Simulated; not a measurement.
# BHLYP/cc-pVDZ run of SiCNClF2 (SMILES N#C[Si](F)(F)Cl)

Aim: the vertical ionisation energy of SiCNClF2 at BHLYP/cc-pVDZ, from 2 runs. 

Program for the calculation: unnamed code.

134 further runs of the same task are left out: 4 that didn't finish, 130 set aside as unsound or not needed. Runs told in other sessions of the task aren't counted.

## (1) The molecule

SiCNClF2 has 6 atoms, charge 0, and is taken as a singlet. As SMILES, `N#C[Si](F)(F)Cl`. The coordinates come from a PBE0-D4/def2-TZVP relaxation.

Bond lengths: N1–C2 1.150 Å, C2–Si3 1.827 Å, Si3–F4 1.567 Å, Si3–F5 1.567 Å, Si3–Cl6 1.998 Å. Angles: N1–C2–Si3 179.1°, C2–Si3–F4 108.2°, C2–Si3–F5 108.2°, C2–Si3–Cl6 110.3°, F4–Si3–F5 108.8°, F4–Si3–Cl6 110.6°, F5–Si3–Cl6 110.6°.

## (2) The energy at BHLYP/cc-pVDZ

Contents of input.yaml:

```yaml
crystal:
  periodic: [false, false, false]
  atoms:
    - {symbol: N, position_ang: [1.925400, -1.092200, 1.077400]}
    - {symbol: C, position_ang: [1.030100, -0.609300, 0.540000]}
    - {symbol: Si, position_ang: [-0.394400, 0.176700, -0.290300]}
    - {symbol: F, position_ang: [-1.487900, -0.920300, -0.527700]}
    - {symbol: F, position_ang: [0.087600, 0.719200, -1.679000]}
    - {symbol: Cl, position_ang: [-1.118900, 1.661900, 0.833400]}
basis:
  gaussian:
    orbitals: cc-pVDZ
hamiltonian:
  xc: {name: BHLYP}
accuracy: high
output:
  orbitals: {seedname: orbitals}
```

Run with:

```sh
$ dft run input.yaml --threads 1 --pin off --max-ram 3480MiB --events-out events.jsonl --progress --plain --runs-dir runs
```

Output:

```text
Warning: RAYON_NUM_THREADS=1 ignored (pool sized by the plan → 1); use --threads N
Functional definition: BHLYP
  name "BHLYP"
  parameter a = 0.5
  exchange = (1 - a)*b88_x + a*exact_x
  correlation = lyp_c
1986 factors; integrals over basis functions are off by at most 3.1e-9 eV
mean field evaluation 1: about -28357.1166 eV, gradient 4.8e1 eV
mean field evaluation 2: about -28353.9932 eV, gradient 6.3e1 eV
mean field evaluation 4: about -28361.4189 eV, gradient 2.9e0 eV
mean field evaluation 8: about -28361.8769 eV, gradient 7.1e-1 eV
mean field evaluation 16: about -28361.8781 eV, gradient 6.9e-5 eV
mean field -28361.87811822 eV, -1042.2797964733 hartree, gradient 2.1e-8 eV, S^2 0.000000; 0 other end points of the search recorded, 0 dependent functions left out
reference -28361.87814266 eV, -1042.2797973714 hartree; 31, 31 occupied and 61, 61 virtual orbitals, 1986 factors
Total energy: -28361.87814266 eV, -1042.2797973714 hartree
```

Wall time 11 s (1 thread of Arm Neoverse V1, shared host); peak memory 0.34 GiB.

## (3) The doublet cation

Contents of molecule.yaml:

```yaml
crystal:
  periodic: [false, false, false]
  atoms:
    - {symbol: "N", position_ang: [1.925400, -1.092200, 1.077400]}
    - {symbol: C, position_ang: [1.030100, -0.609300, 0.540000]}
    - {symbol: Si, position_ang: [-0.394400, 0.176700, -0.290300]}
    - {symbol: F, position_ang: [-1.487900, -0.920300, -0.527700]}
    - {symbol: F, position_ang: [0.087600, 0.719200, -1.679000]}
    - {symbol: Cl, position_ang: [-1.118900, 1.661900, 0.833400]}
basis:
  gaussian: {orbitals: cc-pVDZ}
total_charge: 1
magnetization: {spin_polarized: true, initial_magnetization: 1}
hamiltonian: {xc: {name: BHLYP}}
accuracy: high
output: {orbitals: {seedname: orbitals}}
```

Run with:

```sh
$ dft run molecule.yaml --threads 1 --pin off --max-ram 3480MiB --events-out events.jsonl --progress --plain --runs-dir runs
```

Output:

```text
Warning: RAYON_NUM_THREADS=1 ignored (pool sized by the plan → 1); use --threads N
[... 5 set-up lines as earlier in the session ...]
1988 factors; integrals over basis functions are off by at most 3.1e-9 eV
mean field evaluation 1: about -28338.9690 eV, gradient 5.0e1 eV
mean field evaluation 2: about -28319.4939 eV, gradient 8.1e1 eV
mean field evaluation 4: about -28347.9374 eV, gradient 5.5e0 eV
mean field evaluation 8: about -28348.7289 eV, gradient 1.7e0 eV
mean field evaluation 16: about -28348.9108 eV, gradient 3.7e-2 eV
mean field evaluation 32: about -28348.9109 eV, gradient 1.8e-3 eV
mean field evaluation 64: about -28348.9109 eV, gradient 8.6e-6 eV
mean field evaluation 96: about -28348.9109 eV, gradient 1.0e-7 eV
mean field -28348.91087718 eV, -1041.8032591543 hartree, gradient 9.1e-8 eV, S^2 0.776203; 6 other end points of the search recorded, 0 dependent functions left out
reference -28348.91090168 eV, -1041.8032600550 hartree; 31, 30 occupied and 61, 62 virtual orbitals, 1988 factors
Total energy: -28348.91090168 eV, -1041.8032600550 hartree
```

Run time: 73 s. Hardware: 1 thread of Arm Neoverse V1, shared host; peak memory 0.53 GiB.

## (4) Outcome

At BHLYP/cc-pVDZ:

```
                                          quantity           value
                    singlet SiCNClF2: total energy  -1042.27980 Eh
                     singlet SiCNClF2: HOMO energy       -11.68 eV
                     singlet SiCNClF2: LUMO energy        -0.05 eV
                   singlet SiCNClF2: HOMO–LUMO gap        11.63 eV
                      doublet cation: total energy  -1041.80326 Eh
doublet cation: HOMO energy (highest over α and β)       -17.38 eV
 doublet cation: LUMO energy (lowest over α and β)       -14.26 eV
                              doublet cation: ⟨S²⟩           0.776
vertical ionisation energy (to the doublet cation)       12.967 eV
```

What this shows: Removing an electron at fixed nuclei costs 12.97 eV (299 kcal/mol). The negative HOMO energy of the first species, 11.68 eV, lies 1.29 eV below that difference.
